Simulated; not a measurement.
# Rb3Pd3Br: one candidate of a structure search, part 2 of 3

Where does this trial cell of Rb3Pd3Br go when cell and atoms are let free?

DFT PBE, scalar-relativistic, plane waves, PAW. The steps go on from the part before.

### 4 Rough relaxation on the coarse mesh

Input file input.yaml:

```yaml
crystal:
  lattice:
    - [6.74156751, 0.0, 0.0]
    - [-3.37078376, 5.83836873, 0.0]
    - [0.0, 0.0, 5.42461704]
  atoms:
    - { symbol: Rb, position: [0.5, 0.0, 0.0] }
    - { symbol: Rb, position: [0.0, 0.5, 0.0] }
    - { symbol: Rb, position: [0.5, 0.5, 0.0] }
    - { symbol: Pd, position: [0.5, 0.0, 0.5] }
    - { symbol: Pd, position: [0.0, 0.5, 0.5] }
    - { symbol: Pd, position: [0.5, 0.5, 0.5] }
    - { symbol: Br, position: [0.0, 0.0, 0.0] }
basis:
  ecutwfc: 420
kpoints:
  mp_grid: { grid: [3, 3, 4] }
hamiltonian:
  xc: pbe
scf:
  occupations: { method: gaussian, width: 0.1 }
  lower_state_search: "off"
output:
  forces: true
  stress: true
  eigenvalues: true
relax:
  adjacent_minimum: "off"
  f_tol: 0.04
  max_steps: 70
  cell: { stress_tol: 0.4 }
```

Started as:

```sh
$ dft run input.yaml --threads 1 --pin off --max-ram 2560MiB --backend cpu --events-out ev --progress --plain --runs-dir out
```

Log:

```text
Warning: RAYON_NUM_THREADS=1 ignored (pool sized by the plan → 1); use --threads N
Engine: dft, x86_64-unknown-linux-gnu
Pseudopotentials: kind: paw
Pseudopotential: Rb, paw, valence charge 9, recommended cutoff 420 eV (normal), Rb.paw
Pseudopotential: Pd, paw, valence charge 18, recommended cutoff 420 eV (normal), Pd.paw
Pseudopotential: Br, paw, valence charge 7, recommended cutoff 420 eV (normal), Br.paw
Functional definition: PBE
  parameter kappa = 0.804
  parameter beta = 0.06672455060314922
  exchange = pbe_x(kappa = kappa, mu = beta*pi^2/3)
  correlation = pbe_c(beta = beta)
Crystal: 7 atoms, lattice volume = 213.512 Å³
Basis set: ecut = 420 eV, 4207 PW (Γ), exchange–correlation on 96×96×80 points (8 copies of the dense FFT grid, shifted against one another)
Bands: 53, of which v1, the nominal top of the filled ones, is band 44 counted from 1 (43 counted from 0)
Symmetry: 24 space group operations
Space group: P6/mmm (ITA 191), of the structure as read, at distance tolerance 6.0e-5 Å
k-points: 9 of 36
Non-local potential: Rb, projectors of the file, l = 0: 3, l = 1: 2, l = 2: 2
Non-local potential: Pd, projectors of the file, l = 0: 2, l = 1: 2, l = 2: 2, l = 3: 1
Non-local potential: Br, projectors of the file, l = 0: 2, l = 1: 2, l = 2: 2
PAW form: soft (Blöchl's): semilocal exchange-correlation on the pseudo side does not see the compensation charge
PAW one-centre angular grid: Rb, 110 points (default); XC on 64 Gauss nodes
PAW one-centre angular grid: Pd, 590 points (default); XC on 64 Gauss nodes
PAW one-centre angular grid: Br, 110 points (default); XC on 64 Gauss nodes
Initial density: superposition of atomic densities (neutral atoms: chi_scale 0, normalization atom), corrected by the library's trained network
Initial wavefunctions: pseudopotential atomic-orbital guess
Functional: x = pbe(κ = 0.804, μ = 0.2195149727645171), c = pbe(β = 0.06672455060314922)
SCF iter   1: F=—  HF=-33501.149899 eV  |F-HF|=—  |Δ(HF+E_count)|=         —  Δρ=9.93e-3  dr2=1.37e-1  ethr=1.77e-3  ⟨swp⟩=8.4  Hψ=2080  notcnv=0  defer=4
preconditioner: auto → LDOS  [insulator: Δε(μ)=0.371 eV  Ē_g=8.526 eV  σ=0.100 eV  W_gap=0.61  n_scr=46 (ndim 8)  ℏωp=19.4 eV  f_vac=0.055  D(μ)=2.85/eV (n_scr^D=8)  ε∞_Penn≈6.2  β→1.0]
SCF iter   2: F=—  HF=-33501.210236 eV  |F-HF|=—  |Δ(HF+E_count)|=   6.03e-2  Δρ=1.46e-2  dr2=5.28e-1  ethr=1.55e-4  ⟨swp⟩=2.0  Hψ=974  notcnv=0  defer=24
SCF iter   3: F=—  HF=-33501.133296 eV  |F-HF|=—  |Δ(HF+E_count)|=   7.69e-2  Δρ=3.49e-3  dr2=2.81e-2  ethr=1.55e-4  ⟨swp⟩=2.0  Hψ=901  notcnv=0  defer=24
SCF iter   4: F=—  HF=-33501.127827 eV  |F-HF|=—  |Δ(HF+E_count)|=   5.47e-3  Δρ=6.33e-4  dr2=1.10e-3  ethr=3.19e-5  ⟨swp⟩=2.0  Hψ=680  notcnv=0  defer=6
SCF iter   5: F=—  HF=-33501.127677 eV  |F-HF|=—  |Δ(HF+E_count)|=   1.50e-4  Δρ=1.58e-4  dr2=7.74e-5  ethr=1.25e-6  ⟨swp⟩=2.0  Hψ=704  notcnv=0  defer=6
SCF iter   6: F=—  HF=-33501.127469 eV  |F-HF|=—  |Δ(HF+E_count)|=   2.08e-4  Δρ=3.66e-5  dr2=2.28e-6  ethr=8.79e-8  ⟨swp⟩=2.0  Hψ=713  notcnv=0  defer=6
SCF iter   7: F=—  HF=-33501.127469 eV  |F-HF|=—  |Δ(HF+E_count)|=   1.54e-7  Δρ=9.08e-6  dr2=1.53e-7  ethr=2.60e-9  ⟨swp⟩=2.1  Hψ=713  notcnv=0  defer=6
SCF iter   8: F=-33501.127469 eV  HF=-33501.127469 eV  |F-HF|=1.22e-9  |Δ(HF+E_count)|=   5.40e-8  Δρ=2.11e-6  dr2=8.67e-9  ethr=1.14e-10  ⟨swp⟩=11.0  Hψ=2001  notcnv=0
SCF 1 converged in 8 iterations: F = -33501.127469 eV  dr2 = 8.67e-9
relax step   1: F+E_penalty+E_count = -33501.12746899 eV  Δ(F+E_penalty+E_count) = +0.000e0 eV  max|allowed force component| = 6.131e-29 eV/Å  Δτ_max = 0.0000 Å  P = +1.879 GPa  Ω = 213.512 Å³  (8 SCF iters, dr2 threshold 1.00e-7 eV, accepted)
Crystal: 7 atoms, lattice volume = 220.122 Å³
Basis set: ecut = 420 eV, 4315 PW (Γ), exchange–correlation on 96×96×80 points (8 copies of the dense FFT grid, shifted against one another)
Initial density: handed on by an earlier stage of this run
Initial wavefunctions: those handed on with the density
iter 1 solved again at ethr=3.43e-5 eV; its pass at ethr=3.10e-3 eV (dr2=3.02e-2 eV) is discarded
SCF iter   1: F=—  HF=-33501.476977 eV  |F-HF|=—  |Δ(HF+E_count)|=         —  Δρ=5.10e-3  dr2=3.00e-2  ethr=3.43e-5  ⟨swp⟩=1.8  Hψ=2523  notcnv=0
preconditioner: auto → LDOS  [metal: Δε(μ)=0.139 eV  Ē_g=8.395 eV  σ=0.100 eV  W_gap=0.50  n_scr=46 (ndim 8)  ℏωp=19.1 eV  f_vac=0.064  D(μ)=3.89/eV (n_scr^D=20)  β→1.0]
SCF iter   2: F=—  HF=-33501.472980 eV  |F-HF|=—  |Δ(HF+E_count)|=   4.00e-3  Δρ=3.03e-3  dr2=9.79e-3  ethr=3.41e-5  ⟨swp⟩=2.0  Hψ=845  notcnv=0
SCF iter   3: F=—  HF=-33501.469746 eV  |F-HF|=—  |Δ(HF+E_count)|=   3.23e-3  Δρ=4.81e-4  dr2=3.78e-4  ethr=1.11e-5  ⟨swp⟩=2.0  Hψ=821  notcnv=0
SCF iter   4: F=—  HF=-33501.469602 eV  |F-HF|=—  |Δ(HF+E_count)|=   1.44e-4  Δρ=2.27e-4  dr2=1.21e-4  ethr=4.30e-7  ⟨swp⟩=2.1  Hψ=735  notcnv=0
SCF iter   5: F=—  HF=-33501.469586 eV  |F-HF|=—  |Δ(HF+E_count)|=   1.53e-5  Δρ=3.42e-5  dr2=3.29e-6  ethr=1.37e-7  ⟨swp⟩=2.0  Hψ=606  notcnv=0
SCF iter   6: F=-33501.469588 eV  HF=-33501.469588 eV  |F-HF|=1.60e-8  |Δ(HF+E_count)|=   1.30e-6  Δρ=8.88e-6  dr2=2.06e-7  ethr=7.95e-10  ⟨swp⟩=7.6  Hψ=2143  notcnv=0
SCF 2 converged in 6 iterations: F = -33501.469588 eV  dr2 = 2.06e-7
relax step   2: F+E_penalty+E_count = -33501.46958759 eV  Δ(F+E_penalty+E_count) = -3.421e-1 eV  max|allowed force component| = 7.318e-29 eV/Å  Δτ_max = 0.0000 Å  P = +0.997 GPa  Ω = 220.122 Å³  energy of the carried Pulay correction = -6.737e-4 eV  (6 SCF iters, dr2 threshold 7.00e-7 eV, accepted)
Crystal: 7 atoms, lattice volume = 224.834 Å³
Basis set: ecut = 420 eV, 4375 PW (Γ), exchange–correlation on 96×96×80 points (8 copies of the dense FFT grid, shifted against one another)
iter 1 solved again at ethr=3.76e-5 eV; its pass at ethr=3.10e-3 eV (dr2=3.31e-2 eV) is discarded
SCF iter   1: F=—  HF=-33501.686561 eV  |F-HF|=—  |Δ(HF+E_count)|=         —  Δρ=5.35e-3  dr2=3.22e-2  ethr=3.76e-5  ⟨swp⟩=1.8  Hψ=2446  notcnv=0
preconditioner: auto → Resta (q_TF=auto, 2.333 Å⁻¹)  ε∞=6.2  [insulator: Δε(μ)=0.235 eV  Ē_g=8.275 eV  σ=0.100 eV  W_gap=0.89  n_scr=46 (ndim 8)  ℏωp=18.9 eV  f_vac=0.067  D(μ)=1.17/eV (n_scr^D=0)  ε∞_Penn≈6.2]
SCF iter   2: F=—  HF=-33501.679876 eV  |F-HF|=—  |Δ(HF+E_count)|=   6.68e-3  Δρ=2.41e-3  dr2=7.58e-3  ethr=3.66e-5  ⟨swp⟩=2.1  Hψ=602  notcnv=0
SCF iter   3: F=—  HF=-33501.678636 eV  |F-HF|=—  |Δ(HF+E_count)|=   1.24e-3  Δρ=1.24e-3  dr2=3.13e-3  ethr=8.61e-6  ⟨swp⟩=2.0  Hψ=662  notcnv=0
SCF iter   4: F=—  HF=-33501.678197 eV  |F-HF|=—  |Δ(HF+E_count)|=   4.39e-4  Δρ=2.46e-4  dr2=2.09e-4  ethr=3.55e-6  ⟨swp⟩=2.0  Hψ=615  notcnv=0
SCF iter   5: F=—  HF=-33501.678073 eV  |F-HF|=—  |Δ(HF+E_count)|=   1.25e-4  Δρ=5.01e-5  dr2=2.24e-5  ethr=2.38e-7  ⟨swp⟩=2.0  Hψ=675  notcnv=0
SCF iter   6: F=—  HF=-33501.678085 eV  |F-HF|=—  |Δ(HF+E_count)|=   1.17e-5  Δρ=2.09e-5  dr2=1.90e-6  ethr=2.54e-8  ⟨swp⟩=2.0  Hψ=677  notcnv=0
SCF iter   7: F=-33501.678089 eV  HF=-33501.678088 eV  |F-HF|=3.72e-7  |Δ(HF+E_count)|=   3.80e-6  Δρ=5.84e-6  dr2=1.18e-7  ethr=7.95e-10  ⟨swp⟩=8.0  Hψ=2119  notcnv=0
SCF 3 converged in 7 iterations: F = -33501.678089 eV  dr2 = 1.18e-7
relax step   3: F+E_penalty+E_count = -33501.67808873 eV  Δ(F+E_penalty+E_count) = -2.085e-1 eV  max|allowed force component| = 1.435e-29 eV/Å  Δτ_max = 0.0000 Å  P = +0.375 GPa  Ω = 224.834 Å³  energy of the carried Pulay correction = -1.171e-3 eV  (7 SCF iters, dr2 threshold 7.00e-7 eV, accepted)
Crystal: 7 atoms, lattice volume = 226.552 Å³
Basis set: ecut = 420 eV, 4389 PW (Γ), exchange–correlation on 96×96×80 points (8 copies of the dense FFT grid, shifted against one another)
iter 1 solved again at ethr=7.10e-6 eV; its pass at ethr=3.10e-3 eV (dr2=6.25e-3 eV) is discarded
SCF iter   1: F=—  HF=-33501.715824 eV  |F-HF|=—  |Δ(HF+E_count)|=         —  Δρ=2.09e-3  dr2=6.17e-3  ethr=7.10e-6  ⟨swp⟩=2.4  Hψ=2551  notcnv=0
preconditioner: auto → LDOS  [insulator: Δε(μ)=0.156 eV  Ē_g=8.238 eV  σ=0.100 eV  W_gap=0.70  n_scr=58 (ndim 8)  ℏωp=18.8 eV  f_vac=0.069  D(μ)=2.46/eV (n_scr^D=8)  ε∞_Penn≈6.2  β→1.0]
SCF iter   2: F=—  HF=-33501.715203 eV  |F-HF|=—  |Δ(HF+E_count)|=   6.20e-4  Δρ=6.65e-4  dr2=7.41e-4  ethr=7.01e-6  ⟨swp⟩=2.7  Hψ=838  notcnv=0
SCF iter   3: F=—  HF=-33501.715122 eV  |F-HF|=—  |Δ(HF+E_count)|=   8.16e-5  Δρ=3.43e-4  dr2=3.89e-4  ethr=8.42e-7  ⟨swp⟩=2.0  Hψ=871  notcnv=0
SCF iter   4: F=—  HF=-33501.714823 eV  |F-HF|=—  |Δ(HF+E_count)|=   2.98e-4  Δρ=1.16e-4  dr2=2.04e-5  ethr=4.42e-7  ⟨swp⟩=2.0  Hψ=715  notcnv=0
SCF iter   5: F=—  HF=-33501.714820 eV  |F-HF|=—  |Δ(HF+E_count)|=   3.28e-6  Δρ=5.33e-5  dr2=6.44e-6  ethr=2.32e-8  ⟨swp⟩=2.0  Hψ=723  notcnv=0
SCF iter   6: F=-33501.714819 eV  HF=-33501.714819 eV  |F-HF|=4.68e-8  |Δ(HF+E_count)|=   9.08e-7  Δρ=9.34e-6  dr2=1.60e-7  ethr=7.95e-10  ⟨swp⟩=4.6  Hψ=1959  notcnv=0
SCF 4 converged in 6 iterations: F = -33501.714819 eV  dr2 = 1.60e-7
relax step   4: F+E_penalty+E_count = -33501.71481910 eV  Δ(F+E_penalty+E_count) = -3.673e-2 eV  max|allowed force component| = 1.219e-28 eV/Å  Δτ_max = 0.0000 Å  P = +0.085 GPa  Ω = 226.552 Å³  energy of the carried Pulay correction = -1.390e-3 eV  (6 SCF iters, dr2 threshold 7.00e-7 eV, accepted)
Basis set: ecut = 420 eV, 4389 PW (Γ), exchange–correlation on 90×90×90 points (8 copies of the dense FFT grid, shifted against one another)
Initial wavefunctions: pseudopotential atomic-orbital guess (no wavefunctions were taken with the density)
iter 1 solved again at ethr=1.87e-6 eV; its pass at ethr=3.10e-3 eV (dr2=1.64e-3 eV) is discarded
SCF iter   1: F=—  HF=-33501.724397 eV  |F-HF|=—  |Δ(HF+E_count)|=         —  Δρ=3.67e-4  dr2=4.72e-5  ethr=1.87e-6  ⟨swp⟩=3.1  Hψ=3349  notcnv=0
preconditioner: auto → LDOS  [insulator: Δε(μ)=0.159 eV  Ē_g=8.238 eV  σ=0.100 eV  W_gap=0.71  n_scr=58 (ndim 8)  ℏωp=18.8 eV  f_vac=0.067  D(μ)=2.33/eV (n_scr^D=8)  ε∞_Penn≈6.2  β→1.0]
SCF iter   2: F=—  HF=-33501.726162 eV  |F-HF|=—  |Δ(HF+E_count)|=   1.77e-3  Δρ=2.07e-4  dr2=9.79e-5  ethr=5.37e-8  ⟨swp⟩=2.0  Hψ=873  notcnv=0
SCF iter   3: F=—  HF=-33501.726148 eV  |F-HF|=—  |Δ(HF+E_count)|=   1.41e-5  Δρ=1.01e-4  dr2=2.68e-5  ethr=5.37e-8  ⟨swp⟩=2.0  Hψ=873  notcnv=0
SCF iter   4: F=—  HF=-33501.726142 eV  |F-HF|=—  |Δ(HF+E_count)|=   6.19e-6  Δρ=2.68e-5  dr2=1.78e-6  ethr=3.05e-8  ⟨swp⟩=2.0  Hψ=564  notcnv=0
SCF iter   5: F=—  HF=-33501.725972 eV  |F-HF|=—  |Δ(HF+E_count)|=   1.70e-4  Δρ=4.55e-6  dr2=5.08e-8  ethr=2.02e-9  ⟨swp⟩=2.0  Hψ=598  notcnv=0
SCF iter   6: F=-33501.725972 eV  HF=-33501.725972 eV  |F-HF|=3.06e-10  |Δ(HF+E_count)|=   4.45e-9  Δρ=4.31e-7  dr2=3.79e-10  ethr=5.09e-12  ⟨swp⟩=5.3  Hψ=2177  notcnv=0
SCF 5 converged in 6 iterations: F = -33501.725972 eV  dr2 = 3.79e-10
relax step   5: F+E_penalty+E_count = -33501.72597175 eV  Δ(F+E_penalty+E_count) = -1.115e-2 eV  max|allowed force component| = 2.817e-29 eV/Å  Δτ_max = 0.0000 Å  P = +0.205 GPa  Ω = 226.552 Å³  stress off target by 3.11e-1 GPa  SCF on the basis re-selected at this cell (its energy is not comparable with the rows above)  (6 SCF iters)
basis re-selected at this cell: Δ(F+E_penalty+E_count) = -1.115e-2 eV, ΔP = +0.120 GPa vs the last step (what re-selecting the basis moved, of the pressure what is left beyond the Pulay correction that the steps carried, after the strain that the cell walked since its last selection, with what the two solves' SCF thresholds leave and, on support functions, any second-order correction that the steps lacked; it is no measure of the basis error at this ecutwfc). The dense FFT grid was sized anew with the basis: this SCF ran on 45×45×45 points, the steps before it on 48×48×40, so part of this shift can come from that change (see relax.cell in the input reference). This SCF's stress stands 3.11e-1 GPa from its target on what of the cell is left free (relax.cell.stress_tol is 4.00e-1 GPa) and its largest allowed force component is 2.82e-29 eV/Å (relax.f_tol is 4.00e-2 eV/Å): within both
SCF converged after 6 iterations
Free energy (F): -33501.725972 eV
Harris-Foulkes:  -33501.725972 eV  (|F-HF|=3.06e-10)
Internal energy: -33501.714252 eV  (E = F + TS)
E sigma→0 (E₀):  -33501.720112 eV
Entropy (-TS):   -0.011719 eV (-1.674 meV/atom)
Fermi energy:    6.521013 eV
--- Per-component energies (eV) ---
  E_band       = -1250.765716
  E_kinetic    = 2265.665380
  E_local      = -11789.703555  (includes V_loc(G=0)·N_el)
  E_nonlocal   = 1249.803894
  E_hartree    = 4645.194868
  E_xc         = -1159.389235
  E_vxc        = -1144.561159  (∫ρ·V_xc dr)
  E_paw        = -21358.624082  (= ΣΔE_a)
  E_vpaw       = -1122.360251  (= ΣTr[D̂ρ^β])
  E_aug_tail   = 0.000634  (compensation charges beyond the density's cutoff)
  E_ewald      = -7354.662156
  E_smearing   = -0.011719  (= −TS)
  E_closure    = 0.000000  (closes the sum)
  Σ components = -33501.725972   (vs F -33501.725972, Δ=0.00e0)
--- Forces (eV/Å), atoms counted from 1 ---
  atom   1  Rb     0.00000000     0.00000000     0.00000000
  atom   2  Rb     0.00000000    -0.00000000     0.00000000
  atom   3  Rb    -0.00000000     0.00000000     0.00000000
  atom   4  Pd     0.00000000     0.00000000     0.00000000
  atom   5  Pd    -0.00000000     0.00000000     0.00000000
  atom   6  Pd     0.00000000     0.00000000     0.00000000
  atom   7  Br     0.00000000     0.00000000     0.00000000
  max |Σ_I F_I| component: 3.84e-29 eV/Å
--- Stress (GPa, compression-positive) ---
        0.311037      -0.000000       0.000000
        0.000000       0.311037       0.000000
        0.000000       0.000000      -0.007336
  P = ⅓ Tr σ = 0.2049 GPa (2.049 kbar)
--- Band table (eV; the first three rows and the last of 9) ---
  k-point 0: bands = ["-75.8692", "-75.8669", "-75.8669", "-41.7202", "-41.6861", "-41.6861", "-41.6436", "-41.6398", "-41.6398", "-41.6145", "-41.6145", "-41.6017", "-21.7217", "-21.3696", "-21.3696", "-8.3495", "-7.2763", "-6.2846", "-6.2846", "-5.7426", "-5.3153", "-5.3153", "-4.9038", "-4.8712", "-4.8712", "3.6479", "3.6479", "3.8656", "3.9813", "4.7812", "5.0834", "5.1060", "5.1060", "5.3514", "5.3514", "5.4163", "5.5593", "5.5593", "6.0610", "6.1401", "6.1401", "6.2754", "6.2754", "6.8149", "8.3093", "8.8431", "9.3168", "9.3168", "9.9708", "10.0884", "10.4119", "10.4119", "10.4792"]
  k-point 1: bands = ["-75.8692", "-75.8669", "-75.8669", "-41.7202", "-41.6861", "-41.6861", "-41.6436", "-41.6398", "-41.6398", "-41.6145", "-41.6145", "-41.6017", "-21.7209", "-21.3689", "-21.3689", "-8.3490", "-7.2771", "-6.2854", "-6.2854", "-5.7736", "-5.3411", "-5.3411", "-4.9045", "-4.8718", "-4.8718", "3.6471", "3.6471", "3.7042", "4.2470", "4.9052", "5.1130", "5.1130", "5.4009", "5.4432", "5.4432", "5.5064", "5.8110", "5.8110", "6.0825", "6.1590", "6.1590", "6.2805", "6.2805", "6.8150", "7.9206", "8.0023", "9.3706", "9.3706", "9.3900", "9.3900", "9.5053", "10.4675", "10.4675"]
  k-point 2: bands = ["-75.8692", "-75.8669", "-75.8669", "-41.7202", "-41.6861", "-41.6861", "-41.6437", "-41.6399", "-41.6399", "-41.6145", "-41.6145", "-41.6017", "-21.7201", "-21.3681", "-21.3681", "-8.3485", "-7.2779", "-6.2862", "-6.2862", "-5.8042", "-5.3666", "-5.3666", "-4.9052", "-4.8725", "-4.8725", "3.6222", "3.6464", "3.6464", "4.3866", "5.0551", "5.1189", "5.1189", "5.5456", "5.5456", "5.5771", "6.0798", "6.0798", "6.1044", "6.1783", "6.1783", "6.1866", "6.2984", "6.2984", "6.8150", "7.0406", "7.4812", "8.8783", "8.8783", "9.1580", "9.4440", "9.4440", "10.7512", "10.7512"]
  k-point 8: bands = ["-75.8681", "-75.8681", "-75.8669", "-41.7027", "-41.7027", "-41.6845", "-41.6417", "-41.6417", "-41.6399", "-41.6161", "-41.6086", "-41.6086", "-21.5486", "-21.5486", "-21.3698", "-8.5381", "-6.4185", "-6.4185", "-5.5959", "-5.5904", "-5.5904", "-5.3732", "-5.3732", "-5.3704", "-5.2469", "3.0527", "3.0527", "3.6472", "5.1875", "5.1875", "5.3444", "5.4166", "5.4166", "5.5856", "5.7115", "5.7115", "5.8872", "5.8872", "5.9981", "6.0126", "6.0126", "6.0435", "6.2730", "6.5768", "6.5768", "8.2923", "9.2008", "9.2008", "10.3324", "10.3324", "10.8247", "11.1137", "11.1137"]
--- Relaxed structure (4 steps of the walk, 4 accepted, 1 SCFs on fresh bases) ---
  F+E_penalty+E_count = -33501.72597175 eV   max|allowed force component| = 2.817e-29 eV/Å   (the final SCF, on the basis selected at the relaxed cell)
  cell:  # Å, volume = 226.5516 Å³
    - [6.515434854125145, 2.7899209865114446e-9, 0.0]
    - [-3.2577174294787143, 5.642532098979973, 0.0]
    - [0.0, 0.0, 6.162397385416333]
  atoms:
    - { symbol: Rb, position: [0.5, 5.169878828456423e-26, 0.0] }
    - { symbol: Rb, position: [0.0, 0.5, 0.0] }
    - { symbol: Rb, position: [0.49999999999999994, 0.4999999999999999, 0.0] }
    - { symbol: Pd, position: [0.5, 5.169878828456423e-26, 0.5] }
    - { symbol: Pd, position: [0.0, 0.5, 0.5] }
    - { symbol: Pd, position: [0.49999999999999994, 0.4999999999999999, 0.5] }
    - { symbol: Br, position: [-3.4060583976934903e-35, -5.851348273564346e-35, 0.0] }
```

Run time: 11 s. Hardware: 1 thread of AMD EPYC 9R45 (Zen 5), shared host; peak memory 0.54 GiB.

Relaxation path:

| step | E - E(step 1) (eV/cell) | largest force component (eV/Å) | pressure (GPa) | volume (Å³) |
| --- | --- | --- | --- | --- |
| 1 | 0.0000 | 0.0000 | 1.88 | 213.51 |
| 2 | -0.3421 | 0.0000 | 1.00 | 220.12 |
| 3 | -0.5506 | 0.0000 | 0.37 | 224.83 |
| 4 | -0.5874 | 0.0000 | 0.09 | 226.55 |
| 5 | -0.5985 | 0.0000 | 0.20 | 226.55 |

Step 1 is the start. Step 5 repeats the geometry before it on a plane-wave basis chosen anew for that cell, so its energy need not be comparable with the rows above.

|  | before | after | change |
| --- | --- | --- | --- |
| a (Å) | 6.742 | 6.515 | -3.4 % |
| b (Å) | 6.742 | 6.515 | -3.4 % |
| c (Å) | 5.425 | 6.162 | +13.6 % |
| volume (Å³/atom) | 30.50 | 32.36 | +6.1 % |
| shortest distance (Å) | 2.712 | 3.081 | +13.6 % |
| space group (0.01 Å) | P6/mmm | P6/mmm | same |

Forces and stress were held to the start's 24 operations: a distortion of lower symmetry was not tested.

### 5 Spin check on a coarse mesh

Input file input.yaml:

```yaml
crystal:
  lattice:
    - [6.5154348541, 0.0, 0.0]
    - [-3.2577174271, 5.6425321004, 0.0]
    - [0.0, 0.0, 6.1623973854]
  atoms:
    - { symbol: Rb, position: [0.5, 0.0, 0.0] }
    - { symbol: Rb, position: [0.0, 0.5, 0.0] }
    - { symbol: Rb, position: [0.5, 0.5, 0.0] }
    - { symbol: Pd, position: [0.5, 0.0, 0.5], spin: 1.0 }
    - { symbol: Pd, position: [0.0, 0.5, 0.5], spin: 1.0 }
    - { symbol: Pd, position: [0.5, 0.5, 0.5], spin: 1.0 }
    - { symbol: Br, position: [0.0, 0.0, 0.0] }
basis:
  ecutwfc: 420
kpoints:
  mp_grid: { grid: [3, 3, 4] }
hamiltonian:
  xc: pbe
scf:
  occupations: { method: gaussian, width: 0.1 }
  lower_state_search: "off"
output:
  forces: true
  stress: true
  eigenvalues: true
  populations: true
magnetization:
  spin_polarized: true
```

Started as:

```sh
$ dft run input.yaml --threads 1 --pin off --max-ram 2560MiB --backend cpu --events-out ev --progress --plain --runs-dir out
```

Log, cut to the lines that bear on the results:

```text
[...]
SCF converged after 17 iterations
Magnetization: -0.0000 μB (44.0000 up, 44.0000 down)
Absolute magnetization: 0.0000 μB (∫|ρ↑−ρ↓|, with the PAW one-centre terms)
Spin contamination: 0.0000 ħ² per cell (⟨S²⟩ above its minimum at these occupations)
[...]
Free energy (F): -33501.725972 eV
[...]
E sigma→0 (E₀):  -33501.720112 eV
Entropy (-TS):   -0.011719 eV (-1.674 meV/atom)
Fermi energy:    6.520999 eV
[...]
        0.000000       0.000000      -0.007346
  P = ⅓ Tr σ = 0.2049 GPa (2.049 kbar)
--- Band table (eV; the first three rows and the last of 18) ---
[...]
--- Löwdin populations: 7 sites ---
  site symbol       q [e]    m [muB]
     0     Rb      8.5557     0.0000
     1     Rb      8.5557     0.0000
     2     Rb      8.5557     0.0000
     3     Pd     17.7097    -0.0000
     4     Pd     17.7097    -0.0000
     5     Pd     17.7097    -0.0000
     6     Br      7.7213     0.0000
  spilling = 0.016849 (of n_electrons = 88.000000)
```

It took 8.6 s on 1 thread of AMD EPYC 9R45 (Zen 5), shared host; peak memory 0.62 GiB.

Per atom:

```tsv
atom	Löwdin electrons
Rb1	8.56
Rb2	8.56
Rb3	8.56
Pd4	17.71
Pd5	17.71
Pd6	17.71
Br7	7.72
```

The Löwdin counts miss 1.48 of the 88 electrons, which the atomic orbitals do not span, so they are no charges.

The same cell is solved with trial moments on Pd. The largest site moment that stays is 0.00 μB and the cell's total 0.00 μB. The workflow keeps spin only above 0.25 μB on a site, so the next run goes without spin.

(Continued in part 3 of 3.)
